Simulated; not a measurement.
# BaIn3O: a trial structure relaxed, part 2 of 2

The task: take a trial cell of BaIn3O to zero force and stress.

DFT PBE, scalar-relativistic, plane waves, PAW. Earlier steps stand in the parts before.

## Step 5: Spin check on a coarse mesh

input.yaml reads:

```yaml
crystal:
  lattice:
    - [5.1548755446, 0.0, 0.0]
    - [0.0, 5.1548755446, 0.0]
    - [0.0, 0.0, 5.1548755446]
  atoms:
    - { symbol: Ba, position: [0.5, 0.5, 0.5] }
    - { symbol: In, position: [0.5, 0.0, 0.0] }
    - { symbol: In, position: [0.0, 0.5, 0.0] }
    - { symbol: In, position: [0.0, 0.0, 0.5] }
    - { symbol: O, position: [0.0, 0.0, 0.0], spin: 1.0 }
basis:
  ecutwfc: 420
kpoints:
  mp_grid: { grid: [4, 4, 4] }
hamiltonian:
  xc: pbe
scf:
  occupations: { method: gaussian, width: 0.1 }
  lower_state_search: "off"
output:
  forces: true
  stress: true
  eigenvalues: true
  populations: true
magnetization:
  spin_polarized: true
```

Command:

```sh
$ dft run input.yaml --threads 1 --pin off --max-ram 2048MiB --backend cpu --events-out ev --progress --plain --runs-dir out
```

Output, shortened:

```text
[...]
SCF converged after 21 iterations
Magnetization: 0.0001 μB (27.5001 up, 27.4999 down)
Absolute magnetization: 0.0001 μB (∫|ρ↑−ρ↓|, with the PAW one-centre terms)
Spin contamination: 0.0000 ħ² per cell (⟨S²⟩ above its minimum at these occupations)
[...]
        0.000000       0.176599       0.000000
        0.000000       0.000000       0.176599
  P = ⅓ Tr σ = 0.1766 GPa (1.766 kbar)
--- Band table (eV; the first three rows and the last of 20) ---
[...]
--- Löwdin populations: 5 sites ---
  site symbol       q [e]    m [muB]
     0     Ba      8.2773     0.0000
     1     In     13.1775     0.0000
     2     In     13.1775     0.0000
     3     In     13.1775     0.0000
     4      O      6.7171     0.0000
  spilling = 0.008603 (of n_electrons = 55.000000)
```

Wall time 17 s (1 thread of Arm Neoverse V1, shared host); peak memory 0.42 GiB.

Per atom:

```tsv
atom	Löwdin electrons
Ba1	8.28
In2	13.18
In3	13.18
In4	13.18
O5	6.72
```

The Löwdin counts miss 0.47 of the 55 electrons, which the atomic orbitals do not span, so they are no charges.

The same cell is solved with trial moments on O. The largest site moment that stays is 0.00 μB and the cell's total 0.00 μB. The workflow keeps spin only above 0.25 μB on a site, so the next run goes without spin.

## Step 6: Full relaxation

The end of the coarse run is made exact in the group found at a tolerance of 0.06 Å and reduced to its primitive cell.

input.yaml reads:

```yaml
crystal:
  lattice:
    - [5.1548755446, 0.0, 0.0]
    - [0.0, 5.1548755446, 0.0]
    - [0.0, 0.0, 5.1548755446]
  atoms:
    - { symbol: Ba, position: [0.5, 0.5, 0.5] }
    - { symbol: In, position: [0.5, 0.0, 0.0] }
    - { symbol: In, position: [0.0, 0.5, 0.0] }
    - { symbol: In, position: [0.0, 0.0, 0.5] }
    - { symbol: O, position: [0.0, 0.0, 0.0] }
basis:
  ecutwfc: 420
kpoints:
  mp_grid: { grid: [8, 8, 8] }
hamiltonian:
  xc: pbe
scf:
  occupations: { method: gaussian, width: 0.1 }
output:
  forces: true
  stress: true
  eigenvalues: true
  write_density: true
  write_potential: true
  elf: true
  volumetric_format: npy
relax:
  adjacent_minimum: "off"
  f_tol: 0.01
  max_steps: 80
  cell: { stress_tol: 0.05 }
```

Command:

```sh
$ dft run input.yaml --threads 1 --pin off --max-ram 2048MiB --backend cpu --events-out ev --progress --plain --runs-dir out
```

Output:

```text
Warning: RAYON_NUM_THREADS=1 ignored (pool sized by the plan → 1); use --threads N
[... 10 set-up lines as earlier in the session ...]
Crystal: 5 atoms, lattice volume = 136.979 Å³
Basis set: ecut = 420 eV, 2721 PW (Γ), exchange–correlation on 72×72×72 points (8 copies of the dense FFT grid, shifted against one another)
Bands: 33, of which v1, the nominal top of the filled ones, is band 28 counted from 1 (27 counted from 0)
[... 1 set-up line as earlier in the session ...]
Space group: Pm-3m (ITA 221), of the structure as read, at distance tolerance 5.2e-5 Å
k-points: 35 of 512
[... 10 set-up lines as earlier in the session ...]
SCF iter   1: F=—  HF=-23309.938865 eV  |F-HF|=—  |Δ(HF+E_count)|=         —  Δρ=5.45e-3  dr2=9.45e-2  ethr=1.77e-3  ⟨swp⟩=8.3  Hψ=6159  notcnv=0
preconditioner: auto → Kerker (q_TF=auto, 2.343 Å⁻¹)  [metal: Δε(μ)=0.035 eV  Ē_g=12.846 eV  σ=0.100 eV  W_gap=0.19  n_scr=26 (ndim 8)  ℏωp=23.1 eV  f_vac=0.000  D(μ)=3.59/eV (n_scr^D=26)]
SCF iter   2: F=—  HF=-23309.930193 eV  |F-HF|=—  |Δ(HF+E_count)|=   8.67e-3  Δρ=3.13e-3  dr2=4.11e-2  ethr=1.72e-4  ⟨swp⟩=1.0  Hψ=1436  notcnv=0
SCF iter   3: F=—  HF=-23309.922957 eV  |F-HF|=—  |Δ(HF+E_count)|=   7.24e-3  Δρ=8.12e-4  dr2=2.97e-3  ethr=7.47e-5  ⟨swp⟩=2.0  Hψ=1289  notcnv=0
SCF iter   4: F=—  HF=-23309.922311 eV  |F-HF|=—  |Δ(HF+E_count)|=   6.46e-4  Δρ=2.36e-4  dr2=1.22e-4  ethr=5.40e-6  ⟨swp⟩=2.0  Hψ=1402  notcnv=0  defer=1
SCF iter   5: F=—  HF=-23309.922313 eV  |F-HF|=—  |Δ(HF+E_count)|=   1.84e-6  Δρ=9.60e-5  dr2=1.19e-5  ethr=2.22e-7  ⟨swp⟩=2.6  Hψ=1717  notcnv=0  defer=1
SCF iter   6: F=—  HF=-23309.922207 eV  |F-HF|=—  |Δ(HF+E_count)|=   1.06e-4  Δρ=2.27e-5  dr2=1.09e-6  ethr=2.17e-8  ⟨swp⟩=2.0  Hψ=2065  notcnv=0  defer=1
SCF iter   7: F=—  HF=-23309.922207 eV  |F-HF|=—  |Δ(HF+E_count)|=   3.13e-8  Δρ=6.75e-6  dr2=1.28e-7  ethr=1.99e-9  ⟨swp⟩=2.1  Hψ=2020  notcnv=0  defer=1
SCF iter   8: F=-23309.922207 eV  HF=-23309.922207 eV  |F-HF|=1.51e-9  |Δ(HF+E_count)|=   2.31e-8  Δρ=1.66e-6  dr2=4.28e-9  ethr=1.82e-10  ⟨swp⟩=11.9  Hψ=8631  notcnv=0
SCF 1 converged in 8 iterations: F = -23309.922207 eV  dr2 = 4.28e-9
relax step   1: F+E_penalty+E_count = -23309.92220722 eV  Δ(F+E_penalty+E_count) = +0.000e0 eV  max|allowed force component| = 2.027e-29 eV/Å  Δτ_max = 0.0000 Å  P = +0.007 GPa  Ω = 136.979 Å³  (8 SCF iters, dr2 threshold 1.00e-7 eV, accepted)
[... 1 set-up line as earlier in the session ...]
Initial wavefunctions: pseudopotential atomic-orbital guess (no wavefunctions were taken with the density)
iter 1 solved again at ethr=2.95e-7 eV; its pass at ethr=3.10e-3 eV (dr2=1.62e-4 eV) is discarded
SCF iter   1: F=—  HF=-23309.922311 eV  |F-HF|=—  |Δ(HF+E_count)|=         —  Δρ=2.78e-6  dr2=1.04e-8  ethr=2.95e-7  ⟨swp⟩=2.7  Hψ=8712  notcnv=0
eigensolver tolerance schedule: the retry pair's looser diagonalisation over-reported the residual by 15584.05 of it (diagonalisation noise at an unbounded share of the residual, at the tolerance the schedule requests for it); recorded, not acted on — ethr = c·dr2/N_el stays at c = 1.0e-1
preconditioner: auto → Kerker (q_TF=auto, 2.343 Å⁻¹)  [metal: Δε(μ)=0.014 eV  Ē_g=12.945 eV  σ=0.100 eV  W_gap=0.08  n_scr=26 (ndim 8)  ℏωp=23.1 eV  f_vac=0.000  D(μ)=3.44/eV (n_scr^D=26)]
SCF iter   2: F=—  HF=-23309.922207 eV  |F-HF|=—  |Δ(HF+E_count)|=   1.04e-4  Δρ=1.11e-6  dr2=1.50e-9  ethr=1.89e-11  ⟨swp⟩=3.5  Hψ=3099  notcnv=0
SCF iter   3: F=—  HF=-23309.922207 eV  |F-HF|=—  |Δ(HF+E_count)|=  6.11e-10  Δρ=7.11e-7  dr2=7.58e-10  ethr=2.72e-12  ⟨swp⟩=1.0  Hψ=1155  notcnv=0
SCF iter   4: F=—  HF=-23309.922207 eV  |F-HF|=—  |Δ(HF+E_count)|=  2.84e-10  Δρ=2.62e-7  dr2=5.92e-11  ethr=1.38e-12  ⟨swp⟩=2.0  Hψ=2085  notcnv=0
iter 5 did not close the SCF: its close was put off for the readings that it lacked (scf_convergence_deferred on its scf_iter line)
SCF iter   5: F=-23309.922207 eV  HF=-23309.922207 eV  |F-HF|=7.28e-12  |Δ(HF+E_count)|=  4.73e-11  Δρ=7.68e-8  dr2=7.74e-12  ethr=1.00e-12  ⟨swp⟩=1.0  Hψ=1155  notcnv=0
iter 6 did not close the SCF: its close was put off for the readings that it lacked (scf_convergence_deferred on its scf_iter line)
SCF iter   6: F=-23309.922207 eV  HF=-23309.922207 eV  |F-HF|=1.09e-11  |Δ(HF+E_count)|=  7.28e-12  Δρ=2.38e-8  dr2=9.84e-13  ethr=1.00e-12  ⟨swp⟩=1.0  Hψ=1155  notcnv=0
iter 7 did not close the SCF: its close was put off for the readings that it lacked (scf_convergence_deferred on its scf_iter line)
SCF iter   7: F=-23309.922207 eV  HF=-23309.922207 eV  |F-HF|=7.28e-12  |Δ(HF+E_count)|=  3.64e-12  Δρ=1.26e-8  dr2=2.53e-13  ethr=1.00e-12  ⟨swp⟩=1.0  Hψ=1155  notcnv=0
iter 8 did not close the SCF: its close was put off for the readings that it lacked (scf_convergence_deferred on its scf_iter line)
SCF iter   8: F=-23309.922207 eV  HF=-23309.922207 eV  |F-HF|=7.28e-12  |Δ(HF+E_count)|=  1.09e-11  Δρ=2.98e-9  dr2=1.05e-14  ethr=1.00e-12  ⟨swp⟩=1.0  Hψ=1155  notcnv=0
SCF iter   9: F=-23309.922207 eV  HF=-23309.922207 eV  |F-HF|=1.09e-11  |Δ(HF+E_count)|=  1.09e-11  Δρ=6.75e-10  dr2=5.56e-16  ethr=1.00e-12  ⟨swp⟩=2.9  Hψ=3659  notcnv=0
SCF 2 converged in 9 iterations: F = -23309.922207 eV  dr2 = 5.56e-16
relax step   2: F+E_penalty+E_count = -23309.92220722 eV  Δ(F+E_penalty+E_count) = -2.034e-9 eV  max|allowed force component| = 2.133e-29 eV/Å  Δτ_max = 0.0000 Å  P = +0.007 GPa  Ω = 136.979 Å³  stress off target by 7.14e-3 GPa  SCF on the basis re-selected at this cell (its energy is not comparable with the rows above)  (9 SCF iters)
basis re-selected at this cell: Δ(F+E_penalty+E_count) = -2.034e-9 eV, ΔP = -0.000 GPa vs the last step (what re-selecting the basis moved, of the pressure what is left beyond the Pulay correction that the steps carried, after the strain that the cell walked since its last selection, with what the two solves' SCF thresholds leave and, on support functions, any second-order correction that the steps lacked; it is no measure of the basis error at this ecutwfc). This SCF's stress stands 7.14e-3 GPa from its target on what of the cell is left free (relax.cell.stress_tol is 5.00e-2 GPa) and its largest allowed force component is 2.13e-29 eV/Å (relax.f_tol is 1.00e-2 eV/Å): within both
SCF converged after 9 iterations
Free energy (F): -23309.922207 eV
Harris-Foulkes:  -23309.922207 eV  (|F-HF|=1.09e-11)
Internal energy: -23309.905015 eV  (E = F + TS)
E sigma→0 (E₀):  -23309.913611 eV
Entropy (-TS):   -0.017192 eV (-3.438 meV/atom)
Fermi energy:    8.573290 eV
--- Per-component energies (eV) ---
  E_band       = -162.183304
  E_kinetic    = 1063.021946
  E_local      = -4354.310043  (includes V_loc(G=0)·N_el)
  E_nonlocal   = 1204.144137
  E_hartree    = 1709.527083
  E_xc         = -888.364297
  E_vxc        = -527.572206  (∫ρ·V_xc dr)
  E_paw        = -17839.079996  (= ΣΔE_a)
  E_vpaw       = -966.523701  (= ΣTr[D̂ρ^β])
  E_aug_tail   = 0.002396  (compensation charges beyond the density's cutoff)
  E_ewald      = -4204.846240
  E_smearing   = -0.017192  (= −TS)
  E_closure    = -0.000000  (closes the sum)
  Σ components = -23309.922207   (vs F -23309.922207, Δ=0.00e0)
--- Forces (eV/Å), atoms counted from 1 ---
  atom   1  Ba     0.00000000     0.00000000     0.00000000
  atom   2  In     0.00000000    -0.00000000    -0.00000000
  atom   3  In     0.00000000     0.00000000    -0.00000000
  atom   4  In     0.00000000    -0.00000000     0.00000000
  atom   5  O     -0.00000000     0.00000000    -0.00000000
  max |Σ_I F_I| component: 1.03e-28 eV/Å
--- Stress (GPa, compression-positive) ---
        0.007143       0.000000       0.000000
        0.000000       0.007143      -0.000000
        0.000000       0.000000       0.007143
  P = ⅓ Tr σ = 0.0071 GPa (0.071 kbar)
--- Band table (eV; the first three rows and the last of 35) ---
  k-point 0: bands = ["-19.3103", "-8.4199", "-5.6711", "-5.6711", "-5.6711", "-5.6578", "-5.6578", "-5.5984", "-5.5984", "-5.5984", "-5.5129", "-5.4329", "-5.4329", "-5.4063", "-5.4063", "-5.4063", "-5.1713", "-4.5846", "-4.5846", "-4.5846", "2.3373", "5.1331", "5.1331", "5.1331", "5.5930", "5.5930", "10.0944", "10.0944", "10.0944", "11.4394", "11.4394", "11.4394", "11.5276"]
  k-point 1: bands = ["-19.3098", "-8.4061", "-5.6729", "-5.6729", "-5.6684", "-5.6584", "-5.6526", "-5.6012", "-5.5975", "-5.5975", "-5.5172", "-5.4426", "-5.4327", "-5.4161", "-5.4161", "-5.4062", "-5.1993", "-4.5808", "-4.5710", "-4.5710", "2.3788", "4.6142", "5.1500", "5.1500", "5.6566", "6.2613", "9.9368", "9.9591", "9.9591", "10.3690", "10.7959", "10.7959", "11.5482"]
  k-point 2: bands = ["-19.3088", "-8.3718", "-5.6819", "-5.6819", "-5.6605", "-5.6602", "-5.6383", "-5.6090", "-5.5866", "-5.5866", "-5.5294", "-5.4670", "-5.4431", "-5.4431", "-5.4321", "-5.4062", "-5.2636", "-4.5741", "-4.5390", "-4.5390", "2.4741", "4.1269", "5.1903", "5.1903", "5.8349", "7.0962", "9.3403", "9.6216", "9.6216", "9.7497", "10.4483", "10.4483", "11.6002"]
  k-point 34: bands = ["-19.3028", "-8.1005", "-5.6929", "-5.6357", "-5.6357", "-5.6357", "-5.6052", "-5.6052", "-5.5975", "-5.5975", "-5.5975", "-5.4759", "-5.4759", "-5.4759", "-5.4508", "-5.4508", "-5.4508", "-4.6567", "-4.6567", "-4.6567", "3.2849", "3.2849", "3.2849", "7.7110", "7.7110", "7.7110", "8.1816", "8.1816", "8.1816", "9.3909", "11.9062", "12.6751", "12.6751"]
--- Relaxed structure (1 steps of the walk, 1 accepted, 1 SCFs on fresh bases) ---
  F+E_penalty+E_count = -23309.92220722 eV   max|allowed force component| = 2.133e-29 eV/Å   (the final SCF, on the basis selected at the relaxed cell)
  cell:  # Å, volume = 136.9792 Å³
    - [5.1548755446, 0.0, 0.0]
    - [0.0, 5.1548755446, 0.0]
    - [0.0, 0.0, 5.1548755446]
  atoms:
    - { symbol: Ba, position: [0.5, 0.5, 0.5] }
    - { symbol: In, position: [0.5, 0.0, 0.0] }
    - { symbol: In, position: [0.0, 0.5, 0.0] }
    - { symbol: In, position: [0.0, 0.0, 0.5] }
    - { symbol: O, position: [0.0, 0.0, 0.0] }
```

It took 28 s on 1 thread of Arm Neoverse V1, shared host; peak memory 0.44 GiB.

The steps of the relaxation:

| step | energy from step 1 (eV/cell) | largest force component (eV/Å) | pressure (GPa) | volume (Å³) |
| --- | --- | --- | --- | --- |
| 1 | 0.0000 | 0.0000 | 0.01 | 136.98 |
| 2 | 0.0000 | 0.0000 | 0.01 | 136.98 |

Step 1 is the start. Step 2 repeats the geometry before it on a plane-wave basis chosen anew for that cell, so its energy need not be comparable with the rows above.

|  | before | after | change |
| --- | --- | --- | --- |
| a (Å) | 5.155 | 5.155 | 0.0 % |
| b (Å) | 5.155 | 5.155 | 0.0 % |
| c (Å) | 5.155 | 5.155 | 0.0 % |
| volume (Å³/atom) | 27.40 | 27.40 | 0.0 % |
| shortest distance (Å) | 2.577 | 2.577 | 0.0 % |
| space group (0.01 Å) | Pm-3m | Pm-3m | same |

Forces and stress were held to the start's 48 operations: a distortion of lower symmetry was not tested.

Density in a lattice plane of the grid's cell (edges 5.15 and 5.15 Å, at 0.000 of the third edge), which holds In and O.

Values in e/Å³, 12 rows by 12 columns:
```
 3.99  1.88  0.40  0.19  0.62  3.28  6.34  3.28  0.62  0.19  0.40  1.88
 0.62  0.40  0.16  0.11  0.23  0.63  1.05  0.63  0.23  0.11  0.16  0.40
 0.25  0.19  0.11  0.09  0.11  0.16  0.20  0.16  0.11  0.09  0.11  0.19
 1.05  0.62  0.23  0.11  0.08  0.08  0.09  0.08  0.08  0.11  0.23  0.62
 6.38  3.28  0.63  0.16  0.08  0.06  0.06  0.06  0.08  0.16  0.63  3.28
12.96  6.34  1.05  0.20  0.09  0.06  0.05  0.06  0.09  0.20  1.05  6.34
 6.38  3.28  0.63  0.16  0.08  0.06  0.06  0.06  0.08  0.16  0.63  3.28
 1.05  0.62  0.23  0.11  0.08  0.08  0.09  0.08  0.08  0.11  0.23  0.62
 0.25  0.19  0.11  0.09  0.11  0.16  0.20  0.16  0.11  0.09  0.11  0.19
 0.62  0.40  0.16  0.11  0.23  0.63  1.05  0.63  0.23  0.11  0.16  0.40
 3.99  1.88  0.40  0.19  0.62  3.28  6.34  3.28  0.62  0.19  0.40  1.88
 7.62  3.99  0.62  0.25  1.05  6.38 12.96  6.38  1.05  0.25  0.62  3.99
```
Columns run along the first of these edges and rows up along the second, over one cell in 12 and 12 even steps from the bottom left corner. Atoms in the plane (fractional): In at (0.50, 0.00), In at (0.00, 0.50), O at (0.00, 0.00).

ELF in the same plane.

Values, 12 rows by 12 columns:
```
0.76 0.81 0.53 0.14 0.26 0.16 0.04 0.16 0.26 0.14 0.53 0.81
0.64 0.53 0.24 0.13 0.22 0.28 0.28 0.28 0.22 0.13 0.24 0.53
0.14 0.14 0.13 0.15 0.26 0.33 0.33 0.33 0.26 0.15 0.13 0.14
0.26 0.26 0.22 0.26 0.31 0.40 0.45 0.40 0.31 0.26 0.22 0.26
0.04 0.16 0.28 0.33 0.40 0.39 0.39 0.39 0.40 0.33 0.28 0.16
0.00 0.04 0.28 0.33 0.45 0.39 0.36 0.39 0.45 0.33 0.28 0.04
0.04 0.16 0.28 0.33 0.40 0.39 0.39 0.39 0.40 0.33 0.28 0.16
0.26 0.26 0.22 0.26 0.31 0.40 0.45 0.40 0.31 0.26 0.22 0.26
0.14 0.14 0.13 0.15 0.26 0.33 0.33 0.33 0.26 0.15 0.13 0.14
0.64 0.53 0.24 0.13 0.22 0.28 0.28 0.28 0.22 0.13 0.24 0.53
0.76 0.81 0.53 0.14 0.26 0.16 0.04 0.16 0.26 0.14 0.53 0.81
0.27 0.76 0.64 0.14 0.26 0.04 0.00 0.04 0.26 0.14 0.64 0.76
```
Columns run along the first of these edges and rows up along the second, over one cell in 12 and 12 even steps from the bottom left corner. Atoms in the plane (fractional): In at (0.50, 0.00), In at (0.00, 0.50), O at (0.00, 0.00).

Both are smooth fields of the valence electrons: close to the nuclei they are not physical.

Outside the cores ELF peaks at 0.82 in the shell around O, 0.6 Å from O.

## Step 7: Results

This closing draws on all 2 parts. Changes of volume or cell count from the first structure of part 1.

| quantity | value |
| --- | --- |
| symmetry at the end (tolerance 0.05 Å) | space group Pm-3m (No. 221) |
| conventional cell | a = 5.155 Å, b = 5.155 Å, c = 5.155 Å, α = 90.00°, β = 90.00°, γ = 90.00° |
| volume | 27.40 Å³/atom |
| energy over the elements (uncorrected; H, N, O, F and Cl as molecules) | -0.37 eV/atom |
| gap on the mesh | none (metal) |

In words: The space group Pm-3m (No. 221) is kept, and the volume per atom grows by 31.5 % from the first guess. A negative formation energy is needed for stability but isn't enough; other structures and compounds were not set against it here. No finished test with a distortion of lower symmetry is shown, so the end may be a saddle point. A spin-polarised run here lost its starting moments, which speaks against magnetism, though one start doesn't rule it out. Other magnetic orders were not searched.
